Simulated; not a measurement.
# Be2Pd: one candidate structure, part 3 of 3

Aim: relax Be2Pd from this start, fluorite type (Fm-3m, No. 225), and see where it ends.

DFT r2SCAN, scalar-relativistic, plane waves, PAW. The steps go on from the part before.

## Step 4: Relaxing cell and atoms

The input, input.yaml:

```yaml
crystal:
  lattice:
    - [0.0, 2.6604754315, 2.6604754315]
    - [2.6604754315, 0.0, 2.6604754315]
    - [2.6604754315, 2.6604754315, 0.0]
  atoms:
    - { symbol: Be, position: [0.25, 0.25, 0.25] }
    - { symbol: Be, position: [0.75, 0.75, 0.75] }
    - { symbol: Pd, position: [0.0, 0.0, 0.0] }
basis:
  ecutwfc: 500
kpoints:
  mp_grid: { grid: [16, 16, 16] }
hamiltonian:
  xc: r2scan
scf:
  occupations: { method: gaussian, width: 0.1 }
output:
  forces: true
  stress: true
  eigenvalues: true
relax:
  adjacent_minimum: "off"
  f_tol: 0.01
  max_steps: 80
  cell: { stress_tol: 0.05 }
```

Command:

```sh
dft run input.yaml --threads 1 --pin off --max-ram 2560MiB --backend cpu --events-out ev --progress --plain --runs-dir out
```

Output, cut to the lines that bear on the results:

```text
Warning: RAYON_NUM_THREADS=1 ignored (pool sized by the plan → 1); use --threads N
[...]
Pseudopotentials: kind: paw
Pseudopotential: Be, paw, valence charge 2, recommended cutoff 500 eV (meta_gga), Be.paw
Pseudopotential: Pd, paw, valence charge 18, recommended cutoff 500 eV (meta_gga), Pd.paw
Functional definition: r2SCAN
[...]
Crystal: 3 atoms, lattice volume = 37.662 Å³
[...]
--- Relaxed structure (1 steps of the walk, 1 accepted, 1 SCFs on fresh bases) ---
  F+E_penalty+E_count = -7172.31516023 eV   max|allowed force component| = 1.542e-17 eV/Å   (the final SCF, on the basis selected at the relaxed cell)
  cell:  # Å, volume = 37.6624 Å³
    - [0.0, 2.6604754315, 2.6604754315]
    - [2.6604754315, 0.0, 2.6604754315]
    - [2.6604754315, 2.6604754315, 0.0]
  atoms:
    - { symbol: Be, position: [0.25, 0.25, 0.25] }
    - { symbol: Be, position: [0.75, 0.75, 0.75] }
    - { symbol: Pd, position: [0.0, 0.0, 0.0] }
```

Run time: 24 s. Hardware: 1 thread of Arm Neoverse V1, shared host; peak memory 0.5 GiB.

Step by step:

```
step  E - E(step 1) (eV/cell)  largest force component (eV/Å)  pressure (GPa)  volume (Å³)
   1                   0.0000                          0.0000           -0.04        37.66
   2                   0.0000                          0.0000           -0.04        37.66
```

Step 1 is the start. Step 2 repeats the geometry before it on a plane-wave basis chosen anew for that cell, so its energy need not be comparable with the rows above.

Lengths and angles in the start's conventional setting:

|  | before | after | change |
| --- | --- | --- | --- |
| a (Å) | 5.321 | 5.321 | 0.0 % |
| b (Å) | 5.321 | 5.321 | 0.0 % |
| c (Å) | 5.321 | 5.321 | 0.0 % |
| volume (Å³/atom) | 12.55 | 12.55 | 0.0 % |
| shortest distance (Å) | 2.304 | 2.304 | 0.0 % |
| space group (0.01 Å) | Fm-3m | Fm-3m | same |

The run keeps the 48 symmetry operations of the start, so it could not have lowered the symmetry.

## Step 5: Results

The summary covers parts 1 to 3. Changes of volume or cell count from the first structure of part 1.

Formation energies count from the elements, computed with the same settings in runs not shown here.

| quantity | value |
| --- | --- |
| cell (conventional) | a = 5.321 Å, b = 5.321 Å, c = 5.321 Å, α = 90.00°, β = 90.00°, γ = 90.00° |
| space group | Fm-3m (No. 225) |
| volume | 12.55 Å³/atom |
| gap on the mesh | none (metal) |
| formation energy from the elements | +0.038 eV/atom |

What this shows: The space group stayed Fm-3m, and from the first guess the volume went from 9.60 to 12.55 Å³/atom. The formation energy of +0.04 eV/atom is positive, so the elements lie lower than this structure; another structure of the compound can lie lower.
